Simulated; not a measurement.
# The pair CO₂···H₄Si: a pair, distance and slip

A grid of calculations on the pair CO₂···H₄Si, to see where the energy is lowest and how it rises around there.

Computed with an electronic-structure code. Level: RKS PBE0-D4/def2-SVPD.

## 1. The starting structure

8 atoms, charge 0, spin multiplicity 1.

Atoms are counted from 1 here; the program's logs count them from 0.

Bond lengths: O1–C2 1.174 Å, C2–O3 1.175 Å, Si4–H5 1.499 Å, Si4–H6 1.502 Å, Si4–H7 1.502 Å, Si4–H8 1.501 Å. Angles: O1–C2–O3 179.9°, H5–Si4–H6 109.8°, H5–Si4–H7 109.6°, H5–Si4–H8 110.0°, H6–Si4–H7 109.0°, H6–Si4–H8 109.3°, H7–Si4–H8 109.1°.

As a file:

```xyz
8

O     0.4406   -1.1118   -2.5447
C    -0.1594   -0.1374   -2.2828
O    -0.7599    0.8380   -2.0219
Si    0.0939    0.0867    1.3728
H    -0.7802    1.2701    1.6623
H     1.2525    0.5091    0.5156
H    -0.6994   -0.9595    0.6432
H     0.6118   -0.4952    2.6554
```

This geometry comes from a loose relaxation at PBE in a small basis, which is not shown.

## 2. Geometry optimisation

Input file input.yaml:

```yaml
crystal:
  periodic: [false, false, false]
  atoms:
    - { symbol: O, position_ang: [0.440608, -1.11183, -2.544743] }
    - { symbol: C, position_ang: [-0.159413, -0.137435, -2.282758] }
    - { symbol: O, position_ang: [-0.759871, 0.838022, -2.021924] }
    - { symbol: Si, position_ang: [0.093926, 0.086702, 1.372849] }
    - { symbol: H, position_ang: [-0.780185, 1.270057, 1.662274] }
    - { symbol: H, position_ang: [1.252497, 0.509083, 0.515612] }
    - { symbol: H, position_ang: [-0.699378, -0.95952, 0.6432] }
    - { symbol: H, position_ang: [0.611815, -0.49518, 2.65539] }
basis:
  gaussian: { orbitals: def2-SVPD }
hamiltonian:
  xc: pbe0
  dispersion: d4
output:
  forces: true
relax:
  f_tol: 0.003
  max_steps: 120
```

Run with:

```console
$ dft run input.yaml --threads 1 --pin off --max-ram 2560MiB --backend cpu --events-out ev --progress --plain --runs-dir out
```

Log (excerpt; [...] marks lines left out):

```text
Warning: RAYON_NUM_THREADS=1 ignored (pool sized by the plan → 1); use --threads N
[...]
Functional definition: PBE0
[...]
1040 factors; their error is unknown
[...]
mean field -13059.04316444 eV, -479.9109845558 hartree, gradient 7.9e-5 eV, S^2 0.000000; 0 other end points of the search recorded, 0 dependent functions left out
[...]
reference -13059.04320454 eV, -479.9109860293 hartree; 20, 20 occupied and 102, 102 virtual orbitals, 1040 factors
relax step   1: F+E_penalty+E_count = -13059.13418165 eV  Δ(F+E_penalty+E_count) = +0.000e0 eV  max|allowed force component| = 1.368e0 eV/Å  Δτ_max = 0.0000 Å  (25 SCF iters, accepted)
[...]
relax step   4: F+E_penalty+E_count = -13059.16211275 eV  Δ(F+E_penalty+E_count) = -3.180e-5 eV  max|allowed force component| = 3.982e-3 eV/Å  Δτ_max = 0.0081 Å  (30 SCF iters, accepted)
[...]
relax step   7: F+E_penalty+E_count = -13059.16229829 eV  Δ(F+E_penalty+E_count) = -6.511e-5 eV  max|allowed force component| = 5.285e-2 eV/Å  Δτ_max = 0.0259 Å  (29 SCF iters, accepted)
[...]
relax step  10: F+E_penalty+E_count = -13059.16240372 eV  Δ(F+E_penalty+E_count) = -9.178e-6 eV  max|allowed force component| = 1.639e-3 eV/Å  Δτ_max = 0.0090 Å  (29 SCF iters, accepted)
[...]
relax step  11: F+E_penalty+E_count = -13059.16240712 eV  Δ(F+E_penalty+E_count) = -3.399e-6 eV  max|allowed force component| = 2.032e-3 eV/Å  Δτ_max = 0.0099 Å  (29 SCF iters, accepted)
[...]
relax step  12: F+E_penalty+E_count = -13059.16240798 eV  Δ(F+E_penalty+E_count) = -8.590e-7 eV  max|allowed force component| = 2.273e-3 eV/Å  Δτ_max = 0.0053 Å  (30 SCF iters, accepted)
1040 factors; their error is unknown
[...]
mean field -13059.07185262 eV, -479.9120388270 hartree, gradient 1.8e-5 eV, S^2 0.000000; 1 other end points of the search recorded, 0 dependent functions left out
[...]
reference -13059.07189275 eV, -479.9120403016 hartree; 20, 20 occupied and 102, 102 virtual orbitals, 1040 factors
Total energy: -13059.16244811 eV, -479.9153681496 hartree
Atom 0 at     0.459193    -1.036797    -2.657340 Å, force    -0.001513     0.002273     0.000796 eV/Å
Atom 1 at    -0.156937    -0.121352    -2.302412 Å, force     0.000107    -0.000069     0.000205 eV/Å
Atom 2 at    -0.773588     0.794884    -1.947245 Å, force     0.001415    -0.002202    -0.000974 eV/Å
Atom 3 at     0.092043     0.076052     1.383804 Å, force     0.000683    -0.000586     0.000481 eV/Å
Atom 4 at    -0.759169     1.282713     1.582724 Å, force     0.000003    -0.000378    -0.000348 eV/Å
Atom 5 at     1.258214     0.421872     0.518527 Å, force    -0.000401     0.000167    -0.000278 eV/Å
Atom 6 at    -0.706255    -0.997482     0.721505 Å, force     0.000043     0.000775     0.000178 eV/Å
Atom 7 at     0.586498    -0.419992     2.700337 Å, force    -0.000336     0.000019    -0.000059 eV/Å
Dipole moment:    -0.007522     0.013313     0.019181 e Å
```

It took 42 s on 1 thread of Intel Xeon Platinum 8375C at 2.90GHz (Ice Lake), shared host; peak memory 0.23 GiB.

Energy and force along the way:

```tsv
step	energy from step 1 (eV)	largest force component (eV/Å)
1	0.0000	1.3675
2	-0.0277	0.0397
3	-0.0279	0.0051
4	-0.0279	0.0040
5	-0.0280	0.0236
6	-0.0281	0.0322
7	-0.0281	0.0529
8	-0.0282	0.0389
9	-0.0282	0.0086
10	-0.0282	0.0016
11	-0.0282	0.0020
12	-0.0282	0.0023
```

Bonds that changed most:

```tsv
bond	before (Å)	after (Å)	change (Å)
O1–C2	1.174	1.159	-0.015
C2–O3	1.175	1.160	-0.015
Si4–H5	1.499	1.490	-0.009
Si4–H8	1.501	1.491	-0.009
Si4–H7	1.502	1.493	-0.009
Si4–H6	1.502	1.493	-0.009
```

## 3. The part SiH₄ alone

Input file input.yaml:

```yaml
crystal:
  periodic: [false, false, false]
  atoms:
    - { symbol: Si, position_ang: [0.092043, 0.076052, 1.383804] }
    - { symbol: H, position_ang: [-0.759169, 1.282713, 1.582724] }
    - { symbol: H, position_ang: [1.258214, 0.421872, 0.518527] }
    - { symbol: H, position_ang: [-0.706255, -0.997482, 0.721505] }
    - { symbol: H, position_ang: [0.586498, -0.419992, 2.700337] }
basis:
  gaussian: { orbitals: def2-SVPD }
hamiltonian:
  xc: pbe0
  dispersion: d4
output:
  forces: true
```

Run with:

```console
$ dft run input.yaml --threads 1 --pin off --max-ram 2560MiB --backend cpu --events-out ev --progress --plain --runs-dir out
```

Log (excerpt; [...] marks lines left out):

```text
Warning: RAYON_NUM_THREADS=1 ignored (pool sized by the plan → 1); use --threads N
[...]
[... 1 set-up line as earlier in the session ...]
[...]
501 factors; their error is unknown
[...]
mean field -7936.32580248 eV, -291.6545938064 hartree, gradient 1.9e-5 eV, S^2 0.000000; 0 other end points of the search recorded, 0 dependent functions left out
[...]
reference -7936.32582742 eV, -291.6545947229 hartree; 9, 9 occupied and 47, 47 virtual orbitals, 501 factors
Total energy: -7936.36042052 eV, -291.6558659957 hartree
Atom 0 at     0.092043     0.076052     1.383804 Å, force     0.041781    -0.066493    -0.053990 eV/Å
Atom 1 at    -0.759169     1.282713     1.582724 Å, force    -0.011271     0.017245     0.012585 eV/Å
Atom 2 at     1.258214     0.421872     0.518527 Å, force    -0.016747     0.012258     0.013316 eV/Å
Atom 3 at    -0.706255    -0.997482     0.721505 Å, force    -0.004255     0.021669     0.012496 eV/Å
Atom 4 at     0.586498    -0.419992     2.700337 Å, force    -0.009508     0.015320     0.015592 eV/Å
Dipole moment:    -0.002283     0.003521     0.002525 e Å
```

It took 0.63 s on 1 thread of Intel Xeon Platinum 8375C at 2.90GHz (Ice Lake), shared host; peak memory 0.11 GiB.

## 4. The part CO₂ alone

Input file input.yaml:

```yaml
crystal:
  periodic: [false, false, false]
  atoms:
    - { symbol: O, position_ang: [0.459193, -1.036797, -2.65734] }
    - { symbol: C, position_ang: [-0.156937, -0.121352, -2.302412] }
    - { symbol: O, position_ang: [-0.773588, 0.794884, -1.947245] }
basis:
  gaussian: { orbitals: def2-SVPD }
hamiltonian:
  xc: pbe0
  dispersion: d4
output:
  forces: true
```

Run with:

```console
$ dft run input.yaml --threads 1 --pin off --max-ram 2560MiB --backend cpu --events-out ev --progress --plain --runs-dir out
```

Log (excerpt; [...] marks lines left out):

```text
Warning: RAYON_NUM_THREADS=1 ignored (pool sized by the plan → 1); use --threads N
[...]
[... 1 set-up line as earlier in the session ...]
[...]
539 factors; their error is unknown
[...]
mean field -5122.72524555 eV, -188.2566804659 hartree, gradient 3.5e-5 eV, S^2 0.000000; 0 other end points of the search recorded, 0 dependent functions left out
[...]
reference -5122.72527653 eV, -188.2566816047 hartree; 11, 11 occupied and 55, 55 virtual orbitals, 539 factors
Total energy: -5122.74702126 eV, -188.2574807086 hartree
Atom 0 at     0.459193    -1.036797    -2.657340 Å, force     0.027000    -0.040180    -0.015324 eV/Å
Atom 1 at    -0.156937    -0.121352    -2.302412 Å, force    -0.052042     0.077452     0.029518 eV/Å
Atom 2 at    -0.773588     0.794884    -1.947245 Å, force     0.025043    -0.037272    -0.014194 eV/Å
Dipole moment:     0.000657    -0.000981    -0.000362 e Å
```

Wall time 0.77 s (1 thread of Intel Xeon Platinum 8375C at 2.90GHz (Ice Lake), shared host); peak memory 0.12 GiB.

## 5. Setting up the map

- separation of Si4 and C2 along their line in the relaxed pair: 13 values from 3.108 to 4.508 Å
- sideways slip of O1, C2, O3: 13 values from −3.0 to 3.0 Å

Nothing else is relaxed (both partners rigid). Energies count from the two partners far apart, frozen as in the relaxed pair, each in its own basis (no counterpoise correction). Points are written as (first, second).

Of the runs on the grid, 3 are shown in the steps below; the others differ only in the two coordinates.

## 6. Point (3.766 Å, 0.0 Å)

Input file input.yaml:

```yaml
crystal:
  periodic: [false, false, false]
  atoms:
    - { symbol: O, position_ang: [0.454744, -1.040324, -2.723211] }
    - { symbol: C, position_ang: [-0.161386, -0.12488, -2.368283] }
    - { symbol: O, position_ang: [-0.778037, 0.791357, -2.013116] }
    - { symbol: Si, position_ang: [0.092043, 0.076052, 1.383804] }
    - { symbol: H, position_ang: [-0.759169, 1.282713, 1.582724] }
    - { symbol: H, position_ang: [1.258214, 0.421872, 0.518527] }
    - { symbol: H, position_ang: [-0.706255, -0.997482, 0.721505] }
    - { symbol: H, position_ang: [0.586498, -0.419992, 2.700337] }
basis:
  gaussian: { orbitals: def2-SVPD }
hamiltonian:
  xc: pbe0
  dispersion: d4
output:
  forces: true
```

Run with:

```console
$ dft run input.yaml --threads 1 --pin off --max-ram 2560MiB --backend cpu --events-out ev --progress --plain --runs-dir out
```

Log (excerpt; [...] marks lines left out):

```text
Warning: RAYON_NUM_THREADS=1 ignored (pool sized by the plan → 1); use --threads N
[...]
[... 1 set-up line as earlier in the session ...]
[...]
1040 factors; their error is unknown
[...]
mean field -13059.07321093 eV, -479.9120887441 hartree, gradient 7.8e-5 eV, S^2 0.000000; 0 other end points of the search recorded, 0 dependent functions left out
[...]
reference -13059.07325127 eV, -479.9120902262 hartree; 20, 20 occupied and 102, 102 virtual orbitals, 1040 factors
Total energy: -13059.16201670 eV, -479.9153522959 hartree
Atom 0 at     0.454744    -1.040324    -2.723211 Å, force     0.001341    -0.001866    -0.000001 eV/Å
Atom 1 at    -0.161386    -0.124880    -2.368283 Å, force    -0.004094     0.007018     0.008199 eV/Å
Atom 2 at    -0.778037     0.791357    -2.013116 Å, force     0.005063    -0.006550     0.004221 eV/Å
Atom 3 at     0.092043     0.076052     1.383804 Å, force     0.002052    -0.003915    -0.008940 eV/Å
Atom 4 at    -0.759169     1.282713     1.582724 Å, force    -0.000773     0.000729    -0.000176 eV/Å
Atom 5 at     1.258214     0.421872     0.518527 Å, force    -0.001837     0.001414    -0.002180 eV/Å
Atom 6 at    -0.706255    -0.997482     0.721505 Å, force    -0.000941     0.002357    -0.001817 eV/Å
Atom 7 at     0.586498    -0.419992     2.700337 Å, force    -0.000811     0.000814     0.000693 eV/Å
Dipole moment:    -0.007098     0.012717     0.019153 e Å
```

Run time: 3.4 s. Hardware: 1 thread of Intel Xeon Platinum 8375C at 2.90GHz (Ice Lake), shared host; peak memory 0.23 GiB.

That is −1.26 kcal/mol from the zero.

## 7. The run at (4.193 Å, −1.5 Å)

input.yaml: that of step 6 with these lines changed.

```diff
@@ -3,5 +3,5 @@
   atoms:
-    - { symbol: O, position_ang: [0.454744, -1.040324, -2.723211] }
-    - { symbol: C, position_ang: [-0.161386, -0.12488, -2.368283] }
-    - { symbol: O, position_ang: [-0.778037, 0.791357, -2.013116] }
+    - { symbol: O, position_ang: [-0.448682, 0.155449, -3.15481] }
+    - { symbol: C, position_ang: [-1.064812, 1.070893, -2.799882] }
+    - { symbol: O, position_ang: [-1.681463, 1.987129, -2.444715] }
     - { symbol: Si, position_ang: [0.092043, 0.076052, 1.383804] }
```

Run with:

```console
$ dft run input.yaml --threads 1 --pin off --max-ram 2560MiB --backend cpu --events-out ev --progress --plain --runs-dir out
```

Log (excerpt; [...] marks lines left out):

```text
Warning: RAYON_NUM_THREADS=1 ignored (pool sized by the plan → 1); use --threads N
[...]
[... 1 set-up line as earlier in the session ...]
[...]
1040 factors; their error is unknown
[...]
mean field -13059.05789077 eV, -479.9115257386 hartree, gradient 6.6e-5 eV, S^2 0.000000; 0 other end points of the search recorded, 0 dependent functions left out
[...]
reference -13059.05793302 eV, -479.9115272910 hartree; 20, 20 occupied and 102, 102 virtual orbitals, 1040 factors
Total energy: -13059.12864016 eV, -479.9141257307 hartree
Atom 0 at    -0.448682     0.155449    -3.154810 Å, force     0.025306    -0.036055    -0.003453 eV/Å
Atom 1 at    -1.064812     1.070893    -2.799882 Å, force    -0.044380     0.066238     0.026019 eV/Å
Atom 2 at    -1.681463     1.987129    -2.444715 Å, force     0.026728    -0.037614    -0.000565 eV/Å
Atom 3 at     0.092043     0.076052     1.383804 Å, force     0.039461    -0.060779    -0.036143 eV/Å
Atom 4 at    -0.759169     1.282713     1.582724 Å, force    -0.012888     0.018256     0.003869 eV/Å
Atom 5 at     1.258214     0.421872     0.518527 Å, force    -0.017344     0.014920    -0.000297 eV/Å
Atom 6 at    -0.706255    -0.997482     0.721505 Å, force    -0.008420     0.021763    -0.000785 eV/Å
Atom 7 at     0.586498    -0.419992     2.700337 Å, force    -0.008464     0.013272     0.011354 eV/Å
Dipole moment:     0.002438    -0.001323     0.014538 e Å
```

It took 3.5 s on 1 thread of Intel Xeon Platinum 8375C at 2.90GHz (Ice Lake), shared host; peak memory 0.23 GiB.

Energy on the map's scale: −0.49 kcal/mol.

## 8. Grid point (4.044 Å, 2.0 Å)

input.yaml: that of step 7 with these lines changed.

```diff
@@ -3,5 +3,5 @@
   atoms:
-    - { symbol: O, position_ang: [-0.448682, 0.155449, -3.15481] }
-    - { symbol: C, position_ang: [-1.064812, 1.070893, -2.799882] }
-    - { symbol: O, position_ang: [-1.681463, 1.987129, -2.444715] }
+    - { symbol: O, position_ang: [1.602291, -2.679897, -2.991949] }
+    - { symbol: C, position_ang: [0.986162, -1.764453, -2.637021] }
+    - { symbol: O, position_ang: [0.36951, -0.848216, -2.281853] }
     - { symbol: Si, position_ang: [0.092043, 0.076052, 1.383804] }
```

Run with:

```console
$ dft run input.yaml --threads 1 --pin off --max-ram 2560MiB --backend cpu --events-out ev --progress --plain --runs-dir out
```

Log (excerpt; [...] marks lines left out):

```text
Warning: RAYON_NUM_THREADS=1 ignored (pool sized by the plan → 1); use --threads N
[...]
[... 1 set-up line as earlier in the session ...]
[...]
1040 factors; their error is unknown
[...]
mean field -13059.06225796 eV, -479.9116862298 hartree, gradient 1.2e-5 eV, S^2 0.000000; 0 other end points of the search recorded, 0 dependent functions left out
[...]
reference -13059.06229982 eV, -479.9116877681 hartree; 20, 20 occupied and 102, 102 virtual orbitals, 1040 factors
Total energy: -13059.13677157 eV, -479.9144245545 hartree
Atom 0 at     1.602291    -2.679897    -2.991949 Å, force     0.023420    -0.034396    -0.010052 eV/Å
Atom 1 at     0.986162    -1.764453    -2.637021 Å, force    -0.049654     0.074105     0.029785 eV/Å
Atom 2 at     0.369510    -0.848216    -2.281853 Å, force     0.021920    -0.033461    -0.019562 eV/Å
Atom 3 at     0.092043     0.076052     1.383804 Å, force     0.036317    -0.064519    -0.093166 eV/Å
Atom 4 at    -0.759169     1.282713     1.582724 Å, force    -0.010543     0.016493     0.015002 eV/Å
Atom 5 at     1.258214     0.421872     0.518527 Å, force    -0.013582     0.008558     0.026264 eV/Å
Atom 6 at    -0.706255    -0.997482     0.721505 Å, force    -0.000081     0.018775     0.025676 eV/Å
Atom 7 at     0.586498    -0.419992     2.700337 Å, force    -0.007797     0.014445     0.026053 eV/Å
Dipole moment:    -0.007884     0.009642    -0.009366 e Å
```

Wall time 3.2 s (1 thread of Intel Xeon Platinum 8375C at 2.90GHz (Ice Lake), shared host); peak memory 0.23 GiB.

That is −0.68 kcal/mol from the zero.

## 9. All points together

169 points were computed. Energies in kcal/mol, from the two partners far apart, frozen as in the relaxed pair, each in its own basis (no counterpoise correction):

```csv
"sideways slip of O1, C2, O3 (Å) ↓, separation of Si4 and C2 along their line in the relaxed pair (Å) →",3.108,3.151,3.222,3.309,3.409,3.519,3.638,3.766,3.902,4.044,4.193,4.347,4.508
3.0,0.03,−0.08,−0.23,−0.37,−0.48,−0.55,−0.58,−0.57,−0.54,−0.49,−0.42,−0.35,−0.29
2.5,1.67,1.33,0.84,0.39,0.01,−0.28,−0.47,−0.57,−0.61,−0.59,−0.54,−0.48,−0.40
2.0,4.11,3.40,2.42,1.50,0.72,0.14,−0.26,−0.51,−0.64,−0.68,−0.65,−0.59,−0.50
1.5,5.71,4.73,3.39,2.13,1.08,0.30,−0.23,−0.56,−0.73,−0.79,−0.77,−0.70,−0.60
1.0,4.93,4.00,2.74,1.56,0.60,−0.10,−0.56,−0.82,−0.94,−0.95,−0.90,−0.80,−0.68
0.5,2.54,1.90,1.05,0.27,−0.35,−0.78,−1.03,−1.14,−1.15,−1.09,−0.98,−0.85,−0.71
0.0,0.75,0.36,−0.16,−0.61,−0.96,−1.17,−1.26,−1.26,−1.19,−1.08,−0.95,−0.81,−0.67
−0.5,0.26,−0.03,−0.41,−0.74,−0.97,−1.10,−1.14,−1.12,−1.04,−0.93,−0.81,−0.69,−0.57
−1.0,0.10,−0.12,−0.39,−0.63,−0.79,−0.88,−0.91,−0.88,−0.81,−0.73,−0.63,−0.54,−0.45
−1.5,−0.35,−0.45,−0.58,−0.68,−0.75,−0.77,−0.75,−0.70,−0.64,−0.57,−0.49,−0.41,−0.34
−2.0,−0.81,−0.83,−0.83,−0.82,−0.79,−0.74,−0.67,−0.60,−0.53,−0.45,−0.38,−0.32,−0.26
−2.5,−0.98,−0.95,−0.90,−0.83,−0.76,−0.67,−0.59,−0.51,−0.43,−0.36,−0.30,−0.24,−0.19
−3.0,−0.87,−0.83,−0.77,−0.70,−0.62,−0.55,−0.47,−0.40,−0.34,−0.28,−0.23,−0.18,−0.14
```

The largest force on an atom (eV/Å) at each point:

| sideways slip of O1, C2, O3 (Å) ↓, separation of Si4 and C2 along their line in the relaxed pair (Å) → | 3.108 | 3.151 | 3.222 | 3.309 | 3.409 | 3.519 | 3.638 | 3.766 | 3.902 | 4.044 | 4.193 | 4.347 | 4.508 |
| --- | --- | --- | --- | --- | --- | --- | --- | --- | --- | --- | --- | --- | --- |
| 3.0 | 0.14 | 0.13 | 0.14 | 0.14 | 0.14 | 0.15 | 0.15 | 0.14 | 0.14 | 0.13 | 0.13 | 0.12 | 0.12 |
| 2.5 | 0.38 | 0.33 | 0.27 | 0.21 | 0.15 | 0.12 | 0.13 | 0.13 | 0.13 | 0.13 | 0.13 | 0.12 | 0.12 |
| 2.0 | 0.71 | 0.63 | 0.50 | 0.38 | 0.28 | 0.20 | 0.13 | 0.11 | 0.12 | 0.12 | 0.12 | 0.11 | 0.11 |
| 1.5 | 0.92 | 0.80 | 0.64 | 0.49 | 0.35 | 0.24 | 0.16 | 0.10 | 0.10 | 0.10 | 0.10 | 0.10 | 0.10 |
| 1.0 | 0.81 | 0.71 | 0.57 | 0.42 | 0.30 | 0.20 | 0.13 | 0.08 | 0.08 | 0.08 | 0.09 | 0.09 | 0.09 |
| 0.5 | 0.51 | 0.45 | 0.35 | 0.26 | 0.18 | 0.11 | 0.07 | 0.04 | 0.05 | 0.06 | 0.07 | 0.07 | 0.07 |
| 0.0 | 0.27 | 0.23 | 0.18 | 0.13 | 0.08 | 0.04 | 0.01 | 0.01 | 0.03 | 0.04 | 0.05 | 0.06 | 0.07 |
| −0.5 | 0.26 | 0.22 | 0.18 | 0.13 | 0.09 | 0.05 | 0.03 | 0.03 | 0.04 | 0.04 | 0.05 | 0.06 | 0.07 |
| −1.0 | 0.21 | 0.18 | 0.15 | 0.11 | 0.08 | 0.06 | 0.05 | 0.05 | 0.06 | 0.06 | 0.07 | 0.07 | 0.07 |
| −1.5 | 0.17 | 0.16 | 0.14 | 0.12 | 0.11 | 0.10 | 0.09 | 0.08 | 0.08 | 0.08 | 0.08 | 0.09 | 0.09 |
| −2.0 | 0.18 | 0.17 | 0.16 | 0.15 | 0.14 | 0.13 | 0.12 | 0.11 | 0.11 | 0.10 | 0.10 | 0.10 | 0.10 |
| −2.5 | 0.18 | 0.17 | 0.16 | 0.16 | 0.15 | 0.14 | 0.13 | 0.13 | 0.12 | 0.12 | 0.11 | 0.11 | 0.11 |
| −3.0 | 0.16 | 0.16 | 0.16 | 0.15 | 0.15 | 0.14 | 0.14 | 0.13 | 0.12 | 0.12 | 0.12 | 0.11 | 0.11 |

On the same grid, dipole moment (D):

| sideways slip of O1, C2, O3 (Å) ↓, separation of Si4 and C2 along their line in the relaxed pair (Å) → | 3.108 | 3.151 | 3.222 | 3.309 | 3.409 | 3.519 | 3.638 | 3.766 | 3.902 | 4.044 | 4.193 | 4.347 | 4.508 |
| --- | --- | --- | --- | --- | --- | --- | --- | --- | --- | --- | --- | --- | --- |
| 3.0 | 0.17 | 0.16 | 0.14 | 0.12 | 0.11 | 0.10 | 0.08 | 0.07 | 0.06 | 0.05 | 0.05 | 0.04 | 0.04 |
| 2.5 | 0.23 | 0.21 | 0.19 | 0.17 | 0.14 | 0.12 | 0.10 | 0.09 | 0.07 | 0.06 | 0.06 | 0.05 | 0.05 |
| 2.0 | 0.30 | 0.28 | 0.24 | 0.21 | 0.18 | 0.15 | 0.12 | 0.10 | 0.09 | 0.07 | 0.07 | 0.06 | 0.05 |
| 1.5 | 0.35 | 0.33 | 0.28 | 0.24 | 0.20 | 0.16 | 0.13 | 0.11 | 0.10 | 0.08 | 0.07 | 0.07 | 0.06 |
| 1.0 | 0.34 | 0.31 | 0.27 | 0.22 | 0.18 | 0.15 | 0.13 | 0.11 | 0.10 | 0.09 | 0.08 | 0.08 | 0.07 |
| 0.5 | 0.23 | 0.21 | 0.19 | 0.16 | 0.14 | 0.13 | 0.12 | 0.11 | 0.10 | 0.10 | 0.09 | 0.08 | 0.08 |
| 0.0 | 0.13 | 0.13 | 0.12 | 0.12 | 0.12 | 0.12 | 0.12 | 0.12 | 0.11 | 0.10 | 0.10 | 0.09 | 0.08 |
| −0.5 | 0.11 | 0.11 | 0.12 | 0.12 | 0.12 | 0.12 | 0.12 | 0.12 | 0.11 | 0.10 | 0.09 | 0.09 | 0.08 |
| −1.0 | 0.09 | 0.10 | 0.10 | 0.11 | 0.11 | 0.11 | 0.11 | 0.10 | 0.10 | 0.09 | 0.09 | 0.08 | 0.07 |
| −1.5 | 0.08 | 0.08 | 0.08 | 0.09 | 0.09 | 0.09 | 0.09 | 0.08 | 0.08 | 0.08 | 0.07 | 0.07 | 0.06 |
| −2.0 | 0.07 | 0.07 | 0.07 | 0.07 | 0.07 | 0.07 | 0.07 | 0.06 | 0.06 | 0.06 | 0.06 | 0.05 | 0.05 |
| −2.5 | 0.05 | 0.05 | 0.05 | 0.05 | 0.05 | 0.05 | 0.05 | 0.05 | 0.05 | 0.04 | 0.04 | 0.04 | 0.04 |
| −3.0 | 0.04 | 0.04 | 0.04 | 0.04 | 0.04 | 0.04 | 0.04 | 0.03 | 0.03 | 0.03 | 0.03 | 0.03 | 0.03 |

## 10. Results

| quantity | value |
| --- | --- |
| lowest point | (3.766 Å, 0.0 Å), −1.26 kcal/mol |
| highest computed point | (3.108 Å, 1.5 Å), 6.97 kcal/mol above the lowest |
| largest force on an atom (eV/Å) | 0.01 at (3.766 Å, 0.0 Å) to 0.92 at (3.108 Å, 1.5 Å); 0.01 at the lowest point |
| dipole moment (D) | 0.03 at (4.508 Å, −3.0 Å) to 0.35 at (3.108 Å, 1.5 Å); 0.12 at the lowest point |
| time for the whole task | 11 min on 1 thread, shared host |

What this shows: The lowest computed point is at (3.766 Å, 0.0 Å), −1.26 kcal/mol from the two partners far apart, frozen as in the relaxed pair, each in its own basis (no counterpoise correction). The grid is coarse, so the true minimum lies between grid points and may sit elsewhere than the lowest one. The highest computed point, (3.108 Å, 1.5 Å), lies 6.97 kcal/mol above the lowest. Round the minimum the valley is somewhat tilted: raising the first coordinate shifts the best value of sideways slip of O1, C2, O3 upwards (coupling k₁₂/√(k₁₁k₂₂) about −0.4). Without a counterpoise correction the wells come out somewhat too deep.
